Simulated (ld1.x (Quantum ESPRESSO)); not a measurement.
# Pseudopotential generation for Br: PAW, PBE, part 2 of 2

Aim: build the potential from the settings below, then test how well it stands in for the atom: other configurations, scattering, ghost states and the plane-wave cutoff that it needs.

ld1.x (Quantum ESPRESSO) 7.5; PBE, scalar-relativistic. Step numbers count through all parts.

### Step 3. Configuration tests

Br.test.in reads:

```
 &input
   title='Br', zed=35., rel=1, dft='PBE', iswitch=2,
   config='[Ar] 3d10 4s1.5 4p5.5'
 /
 &test
   file_pseudo='Br.UPF', nconf=8,
   configts(1)='3d10 4s1.5 4p5.5',
   configts(2)='3d10 4s2 4p5',
   configts(3)='3d10 4s2 4p4',
   configts(4)='3d10 4s2 4p3',
   configts(5)='3d10 4s2 4p4.5',
   configts(6)='3d10 4s2 4p2',
   configts(7)='3d10 4s2 4p1',
   configts(8)='3d10 4s1 4p5'
 /
```

The run is started by

```
$ ld1.x < Br.test.in > Br.test.out
```

Br.test.out, the pseudopotential blocks, each with the warnings that came before it:

```text
     ---------------------- Testing the pseudopotential ----------------------

     Br
     scalar relativistic calculation

     atomic number is 35.00   valence charge is 17.00
     dft =SLA  PW   PBX  PBC   lsd =0 sic =0 latt =0  beta=0.20 tr2=1.0E-14
     mesh =1213 r(mesh) =  98.95369 xmin = -7.00 dx = 0.01250

     n l     nl             e AE (Ry)        e PS (Ry)    De AE-PS (Ry)
     3 2     3D   1(10.00)       -4.96114       -4.96119        0.00006
     1 0     4S   1( 1.50)       -1.50935       -1.50936        0.00001
     2 1     4P   1( 5.50)       -0.59998       -0.59999        0.00000

     eps = 1.2E-16  iter =  6

     Etot =   -5212.376673 Ry,   -2606.188336 Ha,  -70917.997450 eV
     Etotps =  -450.306298 Ry,    -225.153149 Ha,   -6126.729298 eV

     Ekin =     473.212722 Ry,     236.606361 Ha,    6438.387083 eV
     Encl =   -1001.392641 Ry,    -500.696321 Ha,  -13624.640974 eV
     Ehrt =     261.997311 Ry,     130.998656 Ha,    3564.655013 eV
     Ecxc =    -184.123690 Ry,     -92.061845 Ha,   -2505.130420 eV
     (Ecc =     -23.906445 Ry,     -11.953222 Ha,    -325.263748 eV)

     ---------------------- End of pseudopotential test ----------------------

     ---------------------- Testing the pseudopotential ----------------------

     Br
     scalar relativistic calculation

     atomic number is 35.00   valence charge is 17.00
     dft =SLA  PW   PBX  PBC   lsd =0 sic =0 latt =0  beta=0.20 tr2=1.0E-14
     mesh =1213 r(mesh) =  98.95369 xmin = -7.00 dx = 0.01250

     n l     nl             e AE (Ry)        e PS (Ry)    De AE-PS (Ry)
     3 2     3D   1(10.00)       -4.90371       -4.90387        0.00016
     1 0     4S   1( 2.00)       -1.47984       -1.47984        0.00000
     2 1     4P   1( 5.00)       -0.57767       -0.57766       -0.00001

     eps = 8.0E-15  iter = 11

     Etot =   -5212.829535 Ry,   -2606.414768 Ha,  -70924.158959 eV
     Etotps =  -450.759197 Ry,    -225.379599 Ha,   -6132.891308 eV
     dEtot_ae =      -0.452863 Ry
     dEtot_ps =      -0.452899 Ry,   Delta E=       0.000037 Ry

     Ekin =     473.680939 Ry,     236.840470 Ha,    6444.757498 eV
     Encl =   -1003.012035 Ry,    -501.506018 Ha,  -13646.673949 eV
     Ehrt =     262.753283 Ry,     131.376642 Ha,    3574.940540 eV
     Ecxc =    -184.181385 Ry,     -92.090692 Ha,   -2505.915397 eV
     (Ecc =     -23.906445 Ry,     -11.953222 Ha,    -325.263748 eV)

     ---------------------- End of pseudopotential test ----------------------

     ---------------------- Testing the pseudopotential ----------------------

     Br
     scalar relativistic calculation

     atomic number is 35.00   valence charge is 17.00
     dft =SLA  PW   PBX  PBC   lsd =0 sic =0 latt =0  beta=0.20 tr2=1.0E-14
     mesh =1213 r(mesh) =  98.95369 xmin = -7.00 dx = 0.01250

     n l     nl             e AE (Ry)        e PS (Ry)    De AE-PS (Ry)
     3 2     3D   1(10.00)       -5.72681       -5.72753        0.00072
     1 0     4S   1( 2.00)       -2.23398       -2.23401        0.00002
     2 1     4P   1( 4.00)       -1.28406       -1.28405       -0.00001

     eps = 3.9E-15  iter = 14

     Etot =   -5211.906836 Ry,   -2605.953418 Ha,  -70911.604995 eV
     Etotps =  -449.836348 Ry,    -224.918174 Ha,   -6120.335313 eV
     dEtot_ae =       0.469837 Ry
     dEtot_ps =       0.469949 Ry,   Delta E=      -0.000112 Ry

     Ekin =     472.712739 Ry,     236.356370 Ha,    6431.584467 eV
     Encl =    -988.665097 Ry,    -494.332548 Ha,  -13451.473906 eV
     Ehrt =     249.636641 Ry,     124.818321 Ha,    3396.479536 eV
     Ecxc =    -183.520633 Ry,     -91.760316 Ha,   -2496.925410 eV
     (Ecc =     -23.906445 Ry,     -11.953222 Ha,    -325.263748 eV)

     ---------------------- End of pseudopotential test ----------------------

     Warning: n=3, l=2 expected 0 nodes, found 1
     ---------------------- Testing the pseudopotential ----------------------

     Br
     scalar relativistic calculation

     atomic number is 35.00   valence charge is 17.00
     dft =SLA  PW   PBX  PBC   lsd =0 sic =0 latt =0  beta=0.20 tr2=1.0E-14
     mesh =1213 r(mesh) =  98.95369 xmin = -7.00 dx = 0.01250

     n l     nl             e AE (Ry)        e PS (Ry)    De AE-PS (Ry)
     3 2     3D   1(10.00)       -6.67274       -6.67438        0.00164
     1 0     4S   1( 2.00)       -3.07502       -3.07514        0.00011
     2 1     4P   1( 3.00)       -2.07453       -2.07459        0.00006

     eps = 9.8E-15  iter = 17

     Etot =   -5210.233974 Ry,   -2605.116987 Ha,  -70888.844544 eV
     Etotps =  -448.163188 Ry,    -224.081594 Ha,   -6097.570808 eV
     dEtot_ae =       2.142699 Ry
     dEtot_ps =       2.143109 Ry,   Delta E=      -0.000410 Ry

     Ekin =     470.896550 Ry,     235.448275 Ha,    6406.873946 eV
     Encl =    -971.799675 Ry,    -485.899838 Ha,  -13222.008158 eV
     Ehrt =     235.495323 Ry,     117.747662 Ha,    3204.077102 eV
     Ecxc =    -182.755386 Ry,     -91.377693 Ha,   -2486.513698 eV
     (Ecc =     -23.906445 Ry,     -11.953222 Ha,    -325.263748 eV)

     ---------------------- End of pseudopotential test ----------------------

     ---------------------- Testing the pseudopotential ----------------------

     Br
     scalar relativistic calculation

     atomic number is 35.00   valence charge is 17.00
     dft =SLA  PW   PBX  PBC   lsd =0 sic =0 latt =0  beta=0.20 tr2=1.0E-14
     mesh =1213 r(mesh) =  98.95369 xmin = -7.00 dx = 0.01250

     n l     nl             e AE (Ry)        e PS (Ry)    De AE-PS (Ry)
     3 2     3D   1(10.00)       -5.29816       -5.29857        0.00041
     1 0     4S   1( 2.00)       -1.84438       -1.84439        0.00001
     2 1     4P   1( 4.50)       -0.91887       -0.91885       -0.00001

     eps = 7.9E-15  iter =  9

     Etot =   -5212.456550 Ry,   -2606.228275 Ha,  -70919.084238 eV
     Etotps =  -450.386150 Ry,    -225.193075 Ha,   -6127.815743 eV
     dEtot_ae =      -0.079878 Ry
     dEtot_ps =      -0.079852 Ry,   Delta E=      -0.000025 Ry

     Ekin =     473.295344 Ry,     236.647672 Ha,    6439.511210 eV
     Encl =    -996.176540 Ry,    -498.088270 Ha,  -13553.672297 eV
     Ehrt =     256.361519 Ry,     128.180759 Ha,    3487.976155 eV
     Ecxc =    -183.866473 Ry,     -91.933237 Ha,   -2501.630811 eV
     (Ecc =     -23.906445 Ry,     -11.953222 Ha,    -325.263748 eV)

     ---------------------- End of pseudopotential test ----------------------

     ---------------------- Testing the pseudopotential ----------------------

     Br
     scalar relativistic calculation

     atomic number is 35.00   valence charge is 17.00
     dft =SLA  PW   PBX  PBC   lsd =0 sic =0 latt =0  beta=0.20 tr2=1.0E-14
     mesh =1213 r(mesh) =  98.95369 xmin = -7.00 dx = 0.01250

     n l     nl             e AE (Ry)        e PS (Ry)    De AE-PS (Ry)
     3 2     3D   1(10.00)       -7.72172       -7.72507        0.00334
     1 0     4S   1( 2.00)       -3.98388       -3.98422        0.00034
     2 1     4P   1( 2.00)       -2.93163       -2.93189        0.00027

     eps = 6.6E-15  iter = 30

     Etot =   -5207.736308 Ry,   -2603.868154 Ha,  -70854.862071 eV
     Etotps =  -445.664957 Ry,    -222.832478 Ha,   -6063.580636 eV
     dEtot_ae =       4.640365 Ry
     dEtot_ps =       4.641341 Ry,   Delta E=      -0.000976 Ry

     Ekin =     468.115502 Ry,     234.057751 Ha,    6369.035862 eV
     Encl =    -952.648750 Ry,    -476.324375 Ha,  -12961.446553 eV
     Ehrt =     220.784062 Ry,     110.392031 Ha,    3003.920192 eV
     Ecxc =    -181.915770 Ry,     -90.957885 Ha,   -2475.090137 eV
     (Ecc =     -23.906445 Ry,     -11.953222 Ha,    -325.263748 eV)

     ---------------------- End of pseudopotential test ----------------------

     ---------------------- Testing the pseudopotential ----------------------

     Br
     scalar relativistic calculation

     atomic number is 35.00   valence charge is 17.00
     dft =SLA  PW   PBX  PBC   lsd =0 sic =0 latt =0  beta=0.20 tr2=1.0E-14
     mesh =1213 r(mesh) =  98.95369 xmin = -7.00 dx = 0.01250

     n l     nl             e AE (Ry)        e PS (Ry)    De AE-PS (Ry)
     3 2     3D   1(10.00)       -8.86124       -8.86809        0.00685  !
     1 0     4S   1( 2.00)       -4.94764       -4.94850        0.00086
     2 1     4P   1( 1.00)       -3.84312       -3.84388        0.00076

     eps = 1.3E-15  iter = 17

     Etot =   -5204.353576 Ry,   -2602.176788 Ha,  -70808.837653 eV
     Etotps =  -442.281181 Ry,    -221.140590 Ha,   -6017.542023 eV
     dEtot_ae =       8.023097 Ry
     dEtot_ps =       8.025117 Ry,   Delta E=      -0.002020 Ry

     Ekin =     464.242132 Ry,     232.121066 Ha,    6316.335977 eV
     Encl =    -931.303476 Ry,    -465.651738 Ha,  -12671.029298 eV
     Ehrt =     205.805020 Ry,     102.902510 Ha,    2800.119948 eV
     Ecxc =    -181.024857 Ry,     -90.512428 Ha,   -2462.968650 eV
     (Ecc =     -23.906445 Ry,     -11.953222 Ha,    -325.263748 eV)

     ---------------------- End of pseudopotential test ----------------------

     ---------------------- Testing the pseudopotential ----------------------

     Br
     scalar relativistic calculation

     atomic number is 35.00   valence charge is 17.00
     dft =SLA  PW   PBX  PBC   lsd =0 sic =0 latt =0  beta=0.20 tr2=1.0E-14
     mesh =1213 r(mesh) =  98.95369 xmin = -7.00 dx = 0.01250

     n l     nl             e AE (Ry)        e PS (Ry)    De AE-PS (Ry)
     3 2     3D   1(10.00)       -5.84170       -5.84223        0.00053
     1 0     4S   1( 1.00)       -2.29409       -2.29412        0.00003
     2 1     4P   1( 5.00)       -1.33246       -1.33247        0.00001

     eps = 3.1E-15  iter = 16

     Etot =   -5210.951055 Ry,   -2605.475528 Ha,  -70898.600937 eV
     Etotps =  -448.880482 Ry,    -224.440241 Ha,   -6107.330085 eV
     dEtot_ae =       1.425617 Ry
     dEtot_ps =       1.425816 Ry,   Delta E=      -0.000198 Ry

     Ekin =     471.720152 Ry,     235.860076 Ha,    6418.079629 eV
     Encl =    -985.352776 Ry,    -492.676388 Ha,  -13406.407485 eV
     Ehrt =     248.153277 Ry,     124.076639 Ha,    3376.297338 eV
     Ecxc =    -183.401135 Ry,     -91.700568 Ha,   -2495.299567 eV
     (Ecc =     -23.906445 Ry,     -11.953222 Ha,    -325.263748 eV)

     ---------------------- End of pseudopotential test ----------------------
```

Energies count from the reference configuration 3d10 4s1.5 4p5.5; the error is all-electron less pseudo. A star marks tests that logged a warning.

```csv
valence configuration,charge,ΔE all-electron (eV),error AE − PS (meV)
3d10 4s2 4p5,0,-6.162,+0.5
3d10 4s2 4p4,+1,6.392,-1.5
3d10 4s2 4p3 *,+2,29.153,-5.6
3d10 4s2 4p4.5,+0.5,-1.087,-0.3
3d10 4s2 4p2,+3,63.135,-13
3d10 4s2 4p1,+4,109.160,-27
3d10 4s1 4p5,+1,19.397,-2.7
```

### Step 4. Scattering by logarithmic derivatives

Taken from the files of the generation run. The phase is arctan(r·u′/u) with u = r·R, unwrapped, with energies in Ry. A pole is an energy at which the radial function vanishes at the test radius. The pseudo phase is shifted by a multiple of π to meet the all-electron one at the reference energy. Levels narrower than the energy grid can be missing from the poles. The last column is the largest difference on the grid between −1 and +1 Ry.

| channel | radius (bohr) | reference (Ry) | poles AE | poles PS | window around the reference with phases within 0.05 rad (Ry) | largest difference near zero (rad) |
| --- | --- | --- | --- | --- | --- | --- |
| s | 2.20 | -1.51 | -0.38 | -0.38 | the whole range | 0.000 |
| p | 2.20 | -0.60 | 1.12 | 1.12 | below 4.9 | 0.000 |
| d | 2.20 | -4.96 | -4.95, 3.69 | -4.95, 3.69 | the whole range | 0.000 |

Phases (rad) along the scan:

```
E (Ry)    d AE    d PS    p AE    p PS
 -7.00   1.398   1.398   1.384   1.384
 -6.48   1.391   1.391   1.375   1.375
 -5.96   1.382   1.382   1.364   1.364
 -5.44   1.369   1.369   1.352   1.351
 -4.92  -1.694  -1.694   1.337   1.336
 -4.40  -1.778  -1.778   1.318   1.317
 -3.88  -1.795  -1.795   1.293   1.293
 -3.36  -1.813  -1.813   1.260   1.260
 -2.84  -1.833  -1.833   1.212   1.211
 -2.32  -1.860  -1.860   1.133   1.133
 -1.80  -1.895  -1.895   0.984   0.983
 -1.28  -1.943  -1.943   0.604   0.603
 -0.76  -2.018  -2.018  -0.416  -0.416
 -0.24  -2.147  -2.147  -1.152  -1.152
  0.28  -2.412  -2.412  -1.404  -1.404
  0.80  -3.045  -3.045  -1.523  -1.523
  1.32  -3.900  -3.899  -1.596  -1.596
  1.84  -4.323  -4.323  -1.651  -1.651
  2.36  -4.511  -4.510  -1.700  -1.700
  2.88  -4.614  -4.614  -1.751  -1.751
  3.40  -4.682  -4.682  -1.810  -1.811
  3.92  -4.734  -4.734  -1.890  -1.894
  4.44  -4.779  -4.778  -2.014  -2.030
  4.96  -4.822  -4.821  -2.248  -2.312
```

### Step 5. Plane-wave convergence, by spherical Bessel functions

This step uses the generator's waves and projectors in a separate script. Basis: spherical Bessel functions vanishing at 20 bohr, q² up to the cutoff; potential fixed at the reference.

All-electron valence levels (Ry): 4s -1.5093, 4p -0.6000, 3d -4.9611. The lowest levels of each channel (Ry) by cutoff; the last column sums, over occupied levels, occupation times the distance from the level at 400 Ry. A positive value at high cutoff is not a bound level.

```
cutoff (Ry)     s #1     s #2     p #1     d #1    f #1  Σ f·Δε (mRy)
          8  -1.5055  -0.0341  -0.5690   0.0645  0.1180       50433.1
         15  -1.5087  -0.0346  -0.5988  -0.7025  0.1180       42593.5
         25  -1.5091  -0.0348  -0.5999  -2.6777  0.1180       22835.1
         40  -2.7631  -1.5092  -0.6000  -4.2315  0.1180        7296.9
         55  -5.6698  -1.5093  -0.6000  -4.6971  0.1180        2640.8
         90  -6.9346  -1.5093  -0.6000  -4.9339  0.1180         271.9
        120  -7.0548  -1.5094  -0.6000  -4.9581  0.1180          30.5
        180  -7.0734  -1.5094  -0.6000  -4.9604  0.1180           7.3
        260  -7.0738  -1.5094  -0.6000  -4.9610  0.1180           1.6
        300  -7.0738  -1.5094  -0.6000  -4.9611  0.1180           0.4
        400  -7.0738  -1.5094  -0.6000  -4.9611  0.1180           0.0
```

The sum stays within 10 mRy from 180 Ry and within 1 mRy from 300 Ry. The sum leaves out empty levels, which can need more. Ghost test: ghost state, bound below the all-electron valence or empty levels of the same l: s at -96.2 eV.

### Step 6. What came out

What follows sums up all 2 parts.

| quantity | value |
| --- | --- |
| cutoffs for 10 and 1 mRy, occupied levels | 180 Ry and 300 Ry |
| bound ghosts | s at -96.24 eV |
| largest test error (AE − PS) | -27 meV, for 3d10 4s2 4p1 |
| largest phase difference near zero energy, channels read | 0.000 rad |
| lowest eigenvalue of the overlap (Bessel basis) | 0.005 (d) |
| density cutoff estimated by the generator | 824 Ry |

What this shows: It has a bound ghost (s), a state that the atom doesn't have, and that rules the file out. The overlap operator is nearly singular (0.005). By total energies transferability is fair: the largest error is 27 meV on 109.2 eV, for 3d10 4s2 4p1. That test lies far up in energy; among those under 40 eV, nearer to bonding, the largest error is 5.6 meV. By its cutoff, 180 Ry for the looser tolerance, it is very hard. The slowest occupied level is 3d: taken alone it needs 180 Ry to come within 1 mRy, against 18 Ry for 4p. Near zero energy the phases of the channels with partial waves agree within 0.001 rad.

Timing: the calculation behind this took 1.9 s (wall time) on one thread of Arm Neoverse V2. The machine was shared, so the time is rough.
